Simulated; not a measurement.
# Al4Cu2N: the cost of one run

Computed with an electronic-structure code (DFT PBE, scalar-relativistic, plane waves, PAW, unless a step's input says otherwise).

3 further runs of the same task are left out: 1 that didn't finish, 2 set aside as unsound or not needed.

## 1. The structure to begin with

It takes space group I4/mmm (No. 139, tetragonal). Conventional cell: a = 4.061 Å, b = 4.061 Å, c = 5.702 Å, α = 90.00°, β = 90.00°, γ = 90.00°. Around Al (site symmetry -4m2) lie 4 Cu at 2.48 Å and 6 Al at 2.85 to 2.87 Å. Cu (site symmetry 4/mmm) is surrounded by 8 Al at 2.48 Å.

Structure file:

```
Al Cu
1.0
    -2.03034    2.03034    2.85109
     2.03034   -2.03034    2.85109
     2.03034    2.03034   -2.85109
Al Cu
2 1
Direct
  0.75000 0.25000 0.50000
  0.25000 0.75000 0.50000
  0.50000 0.50000 0.00000
```

The structure comes from the Materials Project (structure only).

## 6. Setting up the map

Atoms count from 1 in the order of the input.

N is moved over the surface cell; relaxed at each place: the height of the adsorbate's atoms; substrate rigid; the origin of the map has the adsorbate above Al6.

- position of N7 along the first surface vector, from above Al6: 6 values from 0.000 to 0.833, periodic
- position of N7 along the second surface vector, from above Al6: 6 values from 0.000 to 0.833, periodic

Relaxed at each point: the height of the adsorbate's atoms; substrate rigid. Points are written as (first, second).

The two vectors of the plane (Å): (4.089, 0.000, 0.000); (2.044, 3.541, 0.000).

(The set-up runs are not shown.)

## 7. The run at (0/6, 0/6) of the map's two axes

input.yaml reads:

```yaml
crystal:
  lattice:
    - [4.0889418896, 0.0, 0.0]
    - [2.0442840441, 3.5412354515, 0.0]
    - [0.0, 0.0, 20.361007879]
  atoms:
    - { symbol: Al, position: [0.6667174558, 0.6667174558, 0.1964539292] }
    - { symbol: Cu, position: [6.09469e-05, 6.09469e-05, 0.2374472085] }
    - { symbol: Al, position: [0.3334044381, 0.3334044381, 0.2784404877] }
    - { symbol: Al, position: [5.4223e-05, 5.4223e-05, 0.3605162426] }
    - { symbol: Cu, position: [0.3333908411, 0.3333908411, 0.4027831417] }
    - { symbol: Al, position: [0.6667259102, 0.6667259102, 0.4351949536] }
    - { symbol: "N", position: [0.6667259102, 0.6667259102, 0.5294928396] }
basis:
  ecutwfc: 420
kpoints:
  mp_grid: { grid: [9, 9, 1] }
hamiltonian:
  xc: pbe
  pseudopotentials: { kind: paw, paw: { folder: soft_1 } }
scf:
  occupations: { method: gaussian, width: 0.1 }
output:
  forces: true
  eigenvalues: true
  write_density: true
  write_potential: true
  elf: true
  volumetric_format: npy
relax:
  adjacent_minimum: "off"
  f_tol: 0.025
  max_steps: 16
  constraints: [{ sites: [0, 1, 2, 3, 4, 5] }, { sites: [6], fix: xy }]
efield:
  axis: 3
  dipole_correction: true
  ramp_width: 0.04
```

The run is started by

```console
> dft run input.yaml --threads 1 --pin off --max-ram 3072MiB --backend cpu --events-out ev --progress --plain --runs-dir out
```

Q: Estimate wall time and peak memory on 1 thread of Arm Neoverse V2, shared host.

About 2.3 min, with a peak of 0.58 GiB.
